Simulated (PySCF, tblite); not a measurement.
# C₂H₁₁N₃Si₂: geometry, infrared bands and NMR shifts

Wanted: the infrared bands and NMR shifts of C₂H₁₁N₃Si₂ (`CN(C)[SiH]1N[SiH2]N1`), by calculation.

The runs use tblite 0.8.0 and PySCF 2.14.0, with density-fitted response routines of our own; the level of theory stands in each step. All values are computed, except where a source is named. Atoms are numbered from 0 throughout.

### 1 The molecule as given

18 atoms, charge 0, multiplicity 1; geometry from: force field or distance geometry start.

Bonds of the start (Å): C0–N1 1.42, N1–C2 1.44, N1–Si3 1.76, Si3–N4 1.79, N4–Si5 1.80, Si5–N6 1.80, N6–Si3 1.81, C0–H7 1.13, C0–H8 1.09, C0–H9 1.13, C2–H10 1.12, C2–H11 1.11, C2–H12 1.11, Si3–H13 1.48, N4–H14 1.06, Si5–H15 1.46, Si5–H16 1.46, N6–H17 1.05.

### 2 Relaxing the molecule with GFN2-xTB

Job settings and geometry (Å):

```
{"job": {"kind": "relax", "xc": "GFN2-xTB", "basis": "xTB"}, "charge": 0, "multiplicity": 1}
C     -1.585000     1.239300    -0.093400
N     -1.146400    -0.071400     0.218000
C     -2.070300    -1.128100    -0.111700
Si     0.433300    -0.513200    -0.425300
N      1.345100     0.761200    -1.280700
Si     2.808100    -0.108600    -0.702700
N      1.806100    -0.466500     0.747700
H     -1.857500     1.737900     0.882100
H     -0.857600     1.876300    -0.606700
H     -2.543900     1.128600    -0.674200
H     -3.077400    -0.989600     0.361200
H     -1.697800    -2.103700     0.274200
H     -2.169200    -1.205600    -1.217300
H      0.428800    -1.725000    -1.281600
H      1.338500     1.702400    -0.788200
H      3.949200     0.771500    -0.444700
H      3.138100    -1.322900    -1.433900
H      1.749100     0.423600     1.300700
```

Run with:

```bash
> OMP_NUM_THREADS=1 python probes_run.py task.json out
```

One launch serves the whole session: the jobs run in the order shown.

The log of the run:

```text
step      E/eV     max force
  0    -602.20269    2.630
  1    -602.44041    0.846
  2    -602.53162    0.827
  3    -602.64474    0.609
  4    -602.71569    0.626
  5    -602.76811    0.628
  6    -602.81535    0.639
  7    -602.89042    0.778
  8    -602.96461    0.708
  9    -603.04791    0.692
 10    -603.14419    0.576
 11    -603.24212    0.708
 12    -603.32549    0.653
 13    -603.38539    1.090
 14    -603.30682    2.862
 15    -603.43972    1.202
 16    -603.47018    0.621
 17    -603.50610    0.480
 18    -603.55941    1.102
 19    -603.60785    0.943
 20    -603.67571    0.404
 21    -603.64276    2.042
 22    -603.72654    0.338
 23    -603.75150    0.317
 24    -603.78298    1.318
 25    -603.81750    0.391
 26    -603.82895    0.234
 27    -603.84852    0.681
 28    -603.85972    0.446
 29    -603.87317    0.247
 30    -603.88254    0.237
 31    -603.89422    0.239
 32    -603.90213    0.250
 33    -603.91207    0.218
 34    -603.92241    0.253
 35    -603.93214    0.232
 36    -603.94078    0.249
 37    -603.94806    0.295
 38    -603.95609    0.239
 39    -603.96877    0.260
 40    -603.98016    0.282
 41    -603.99103    0.241
 42    -603.99971    0.195
 43    -604.00692    0.165
 44    -604.01199    0.191
 45    -604.01726    0.231
 46    -604.02144    0.136
 47    -604.02503    0.146
 48    -604.02883    0.160
 49    -604.03293    0.172
 50    -604.03682    0.150
 51    -604.04013    0.117
 52    -604.04285    0.130
 53    -604.04532    0.122
 54    -604.04767    0.113
 55    -604.04964    0.106
 56    -604.05123    0.080
 57    -604.05252    0.094
 58    -604.05386    0.104
 59    -604.05529    0.101
 60    -604.05680    0.109
 61    -604.05837    0.122
 62    -604.06019    0.118
 63    -604.06242    0.131
 64    -604.06491    0.123
 65    -604.06697    0.089
 66    -604.06829    0.084
 67    -604.06917    0.067
 68    -604.06992    0.069
 69    -604.07064    0.060
 70    -604.07139    0.049
 71    -604.07193    0.059
 72    -604.07278    0.069
 73    -604.07371    0.061
 74    -604.07457    0.060
 75    -604.07520    0.054
 76    -604.07570    0.052
 77    -604.07623    0.064
 78    -604.07686    0.054
 79    -604.07756    0.077
 80    -604.07831    0.077
 81    -604.07918    0.073
 82    -604.08012    0.079
 83    -604.08129    0.089
 84    -604.08226    0.097
 85    -604.08344    0.082
 86    -604.08440    0.065
 87    -604.08530    0.065
 88    -604.08599    0.078
 89    -604.08672    0.079
 90    -604.08746    0.063
 91    -604.08814    0.055
 92    -604.08868    0.054
 93    -604.08925    0.056
 94    -604.08987    0.071
 95    -604.09059    0.071
 96    -604.09121    0.062
 97    -604.09169    0.050
 98    -604.09209    0.044
 99    -604.09249    0.039
100    -604.09285    0.039
101    -604.09318    0.040
102    -604.09351    0.037
103    -604.09389    0.055
104    -604.09429    0.060
105    -604.09474    0.065
106    -604.09520    0.063
107    -604.09576    0.060
108    -604.09636    0.055
109    -604.09698    0.065
110    -604.09743    0.056
111    -604.09772    0.042
112    -604.09794    0.045
113    -604.09817    0.039
114    -604.09847    0.034
115    -604.09872    0.037
116    -604.09890    0.035
117    -604.09903    0.037
118    -604.09917    0.030
119    -604.09933    0.026
120    -604.09950    0.026
121    -604.09962    0.030
122    -604.09970    0.026
123    -604.09977    0.016
124    -604.09982    0.023
125    -604.09988    0.022
126    -604.09992    0.019
127    -604.09997    0.020
128    -604.10002    0.019
129    -604.10007    0.016
130    -604.10012    0.013
131    -604.10014    0.009
```

The steps of the relaxation: (not every step is listed)

| step | energy from step 0 (eV) | largest force (eV/Å) |
| --- | --- | --- |
| 0 | 0.0000 | 2.6295 |
| 1 | -0.2377 | 0.8458 |
| 2 | -0.3289 | 0.8270 |
| 3 | -0.4420 | 0.6089 |
| 4 | -0.5130 | 0.6263 |
| 5 | -0.5654 | 0.6285 |
| 6 | -0.6127 | 0.6386 |
| 7 | -0.6877 | 0.7781 |
| 8 | -0.7619 | 0.7076 |
| 19 | -1.4052 | 0.9425 |
| 30 | -1.6798 | 0.2368 |
| 41 | -1.7883 | 0.2408 |
| 52 | -1.8402 | 0.1303 |
| 63 | -1.8597 | 0.1310 |
| 74 | -1.8719 | 0.0597 |
| 85 | -1.8808 | 0.0819 |
| 96 | -1.8885 | 0.0616 |
| 107 | -1.8931 | 0.0600 |
| 118 | -1.8965 | 0.0299 |
| 126 | -1.8972 | 0.0193 |
| 127 | -1.8973 | 0.0199 |
| 128 | -1.8973 | 0.0192 |
| 129 | -1.8974 | 0.0161 |
| 130 | -1.8974 | 0.0128 |
| 131 | -1.8975 | 0.0091 |

Distances of close pairs at the start and the end, largest changes first:

| bond | before (Å) | after (Å) | change (Å) |
| --- | --- | --- | --- |
| Si3–Si5 | 2.425 | 2.588 | +0.163 |
| N4–Si5 | 1.797 | 1.734 | -0.064 |
| Si3–N6 | 1.806 | 1.744 | -0.062 |
| Si5–N6 | 1.799 | 1.738 | -0.061 |
| N4–H14 | 1.062 | 1.002 | -0.060 |
| N1–Si3 | 1.762 | 1.707 | -0.055 |
| N6–H17 | 1.049 | 1.003 | -0.047 |
| Si3–N4 | 1.785 | 1.744 | -0.042 |

The next job starts from the end point, and lists it.

### 3 Harmonic vibrations with GFN2-xTB

Job settings and geometry (Å):

```
{"job": {"kind": "ir", "xc": "GFN2-xTB", "basis": "xTB"}, "charge": 0, "multiplicity": 1}
C     -1.424246     1.262730    -0.131586
N     -1.150990    -0.127377    -0.391174
C     -2.224361    -0.997052    -0.004416
Si     0.435461    -0.708639    -0.633417
N      1.422674     0.435192    -1.503542
Si     2.752341     0.419494    -0.391329
N      1.676103    -0.538036     0.580886
H     -1.613581     1.444133     0.933163
H     -0.568350     1.854153    -0.443083
H     -2.308367     1.580303    -0.694879
H     -2.402981    -0.964945     1.078067
H     -1.984895    -2.019063    -0.283489
H     -3.150000    -0.701098    -0.508084
H      0.330289    -2.054394    -1.188098
H      1.391486     0.701362    -2.469163
H      3.047367     1.731189     0.176992
H      3.933257    -0.303542    -0.856404
H      1.830034    -1.008091     1.453141
```

The log of the run:

```text
mode    cm-1     km/mol
  1      47.3      0.13
  2      80.8      2.35
  3     110.2      3.26
  4     166.3      5.91
  5     197.3     46.92
  6     201.5      0.33
  7     245.8      4.91
  8     265.4     13.82
  9     289.1      9.44
 10     379.9     57.47
 11     400.7     51.38
 12     447.1      0.56
 13     464.7     64.62
 14     508.6      6.48
 15     553.4    104.41
 16     608.9    116.70
 17     676.8     47.52
 18     737.1     98.96
 19     758.2      9.43
 20     785.8    343.76
 21     842.6    155.65
 22     864.2    452.09
 23     931.2      1.09
 24    1048.4    105.43
 25    1056.9      2.30
 26    1058.5      7.67
 27    1092.2      3.10
 28    1103.6    440.00
 29    1126.6      2.19
 30    1222.1     52.85
 31    1326.7    123.98
 32    1408.3      1.30
 33    1423.7      0.26
 34    1476.5      2.28
 35    1488.6      4.35
 36    1498.0      7.25
 37    1511.5      3.13
 38    2237.7    485.36
 39    2271.3    605.30
 40    2275.2    143.13
 41    2880.7     74.43
 42    2893.0     64.04
 43    2929.4     42.25
 44    2937.9    116.07
 45    3040.8     37.85
 46    3045.3     20.56
 47    3524.2     10.82
 48    3538.6      2.23
```

The strongest bands and the atoms that carry them (share of the mass-weighted mode):

| cm⁻¹ | km/mol | atoms |
| --- | --- | --- |
| 786 | 343.8 | H16 44 %, H15 43 % |
| 843 | 155.7 | H14 18 %, H17 17 %, N4 16 %, N6 15 % |
| 864 | 452.1 | N6 25 %, N4 24 %, Si5 20 %, Si3 18 % |
| 1104 | 440.0 | H14 31 %, H17 25 %, N4 18 %, N6 15 % |
| 1327 | 124.0 | N1 51 %, C2 11 % |
| 2238 | 485.4 | H16 63 %, H15 31 % |
| 2271 | 605.3 | H13 52 %, H15 35 %, H16 10 % |
| 2275 | 143.1 | H13 43 %, H15 31 %, H16 23 % |

### 4 Shielding tensors: PBE0/pcSseg-1

Settings changed since step 3:

```diff
@@ -1,2 +1,2 @@
-{"job": {"kind": "ir", "xc": "GFN2-xTB", "basis": "xTB"}, "charge": 0, "multiplicity": 1}
+{"job": {"kind": "nmr", "xc": "PBE0", "basis": "pcSseg-1"}, "charge": 0, "multiplicity": 1}
 C     -1.424246     1.262730    -0.131586
```

With the program's defaults for keys left out, this is: GIAO PBE0/pcSseg-1 NMR shielding, non-relativistic, gas phase.

The log of the run:

```text
coarse grid: 15432 points
cycle   1  E = -825.4534156962  dE =  8.770e-01  |g| = 6.937e-01  |ddm| = 3.837e+00
cycle   2  E = -825.3444816570  dE =  1.089e-01  |g| = 9.805e-01  |ddm| = 1.521e+00
cycle   3  E = -825.5573440195  dE = -2.129e-01  |g| = 5.908e-02  |ddm| = 1.001e+00
cycle   4  E = -825.5579793009  dE = -6.353e-04  |g| = 2.588e-02  |ddm| = 7.390e-02
cycle   5  E = -825.5581285676  dE = -1.493e-04  |g| = 7.522e-03  |ddm| = 2.597e-02
cycle   6  E = -825.5581398145  dE = -1.125e-05  |g| = 2.872e-03  |ddm| = 8.105e-03
cycle   7  E = -825.5581414497  dE = -1.635e-06  |g| = 3.492e-04  |ddm| = 2.157e-03
final grid: 138336 points
cycle   8  E = -825.5905856723  dE = -2.508e-05  |g| = 9.220e-03  |ddm| = 2.291e-02
cycle   9  E = -825.5905717265  dE =  1.395e-05  |g| = 1.222e-02  |ddm| = 1.777e-02
cycle  10  E = -825.5906048600  dE = -3.313e-05  |g| = 9.787e-04  |ddm| = 1.048e-02
cycle  11  E = -825.5906050537  dE = -1.937e-07  |g| = 2.005e-04  |ddm| = 8.015e-04
cycle  12  E = -825.5906050621  dE = -8.451e-09  |g| = 3.482e-05  |ddm| = 1.658e-04
cycle  13  E = -825.5906050623  dE = -1.965e-10  |g| = 1.691e-05  |ddm| = 4.731e-05
converged SCF energy = -825.5906050623

GIAO shielding tensors (ppm)
atom      isotropic    diamagn.    paramagn.     s11        s22        s33       span
  0 C      149.251     246.648     -97.397    123.848    139.715    184.190     60.342
  1 N      213.555     329.234    -115.679    166.959    216.390    257.315     90.356
  2 C      148.893     243.605     -94.713    123.883    137.290    185.505     61.622
  3 Si     379.684     882.387    -502.703    354.813    369.524    414.716     59.903
  4 N      242.691     324.723     -82.032    192.858    244.724    290.492     97.635
  5 Si     383.371     881.552    -498.180    360.656    385.262    404.196     43.540
  6 N      232.776     325.739     -92.963    192.580    219.845    285.903     93.324
  7 H       29.273      31.154      -1.881     24.832     26.914     36.073     11.241
  8 H       27.769      31.769      -4.000     22.168     29.177     31.962      9.794
  9 H       29.346      29.863      -0.516     24.925     26.688     36.426     11.501
 10 H       29.170      29.574      -0.403     24.147     27.145     36.220     12.073
 11 H       28.669      29.725      -1.057     24.109     27.370     34.528     10.418
 12 H       29.223      28.402       0.821     24.610     26.626     36.432     11.822
 13 H       26.412      30.940      -4.528     22.190     25.114     31.931      9.741
 14 H       31.828      33.155      -1.327     24.101     26.456     44.927     20.825
 15 H       26.192      29.953      -3.761     22.552     23.572     32.452      9.900
 16 H       26.214      28.687      -2.473     22.723     23.782     32.137      9.414
 17 H       31.528      33.943      -2.415     24.050     26.293     44.240     20.190
```

Wall time 36 s (1 thread of Intel Xeon, shared host); peak memory 0.84 GiB.

Shifts follow as δ = σ(reference) − σ, with reference shieldings (ppm) from runs at the same level and on the same kind of geometry: 1H TMS 31.72, 13C TMS 186.9, 29Si TMS 349.2, 15N NH3 267.7. The references are single molecules in the gas phase, so shifts against H2O, NH3 or PH3 are not on the usual liquid scales. Atoms listed in one row are averaged.

| atoms | environment | σ (ppm) | δ (ppm) | δ scaled to CDCl3 |
| --- | --- | --- | --- | --- |
| C0, C2 | methyl carbon bonded to N | 149.1 | 37.9 | 35.0 |
| H15 |  | 26.19 | 5.52 | – |
| H16 |  | 26.21 | 5.50 | – |
| H13 |  | 26.41 | 5.31 | – |
| H7, H8, H9, H10, H11, H12 | hydrogen on a methyl carbon bonded to N | 28.91 | 2.81 | 2.75 |
| H14, H17 | hydrogen on a nitrogen bonded to 2 Si, in a 4-membered ring | 31.68 | 0.04 | – |
| N1 | nitrogen bonded to 2 C, Si | 213.6 | 54.2 | – |
| N4, N6 | nitrogen bonded to 2 Si, H, in a 4-membered ring | 237.7 | 30.0 | – |
| Si3 |  | 379.7 | -30.5 | – |
| Si5 |  | 383.4 | -34.2 | – |

The scaled column applies a straight-line fit of computed shieldings to shifts measured in CDCl3 (root-mean-square error 0.16 ppm for H, 1.9 ppm for C).

The run also stored atomic charges by several schemes (e):

| atoms | Mulliken | IAO | Hirshfeld | ESP fit |
| --- | --- | --- | --- | --- |
| C0, C2 | -0.07 | -0.30 | -0.07 | -0.40 |
| N1 | -0.78 | -0.50 | -0.17 | -0.15 |
| Si3 | 1.08 | 1.20 | 0.42 | 0.77 |
| N4, N6 | -0.80 | -0.97 | -0.35 | -0.88 |
| Si5 | 0.83 | 1.03 | 0.40 | 0.84 |

Mayer bond orders: C0–N1 0.96, N1–C2 0.97, N1–Si3 1.02, Si3–N4 0.90, N4–Si5 0.98, Si5–N6 0.98, N6–Si3 0.92.

Ring of atoms Si3, N4, Si5, N6: NICS(0) -9.3, NICS(1) -2.3, NICS(1)zz -1.2 ppm.

### 5 What came out

| quantity | value |
| --- | --- |
| strongest single infrared mode (GFN2-xTB) | 2271 cm⁻¹, 605 km/mol |
| zero-point energy (GFN2-xTB) | 85.7 kcal/mol |
| 13C shifts against TMS (PBE0/pcSseg-1) | 37.9 ppm |
| 1H shifts against TMS (PBE0/pcSseg-1) | 5.52, 5.50, 5.31, 2.81, 0.04 ppm |
| 15N shifts against NH3 (PBE0/pcSseg-1) | 54.2, 30.0 ppm |
| 29Si shifts against TMS (PBE0/pcSseg-1) | -30.5, -34.2 ppm |

**Reading.** All 48 modes are real, so the xTB geometry is a minimum. Unscaled tight-binding wavenumbers are off by several per cent, some by more. Its intensities can rank the bands wrongly.
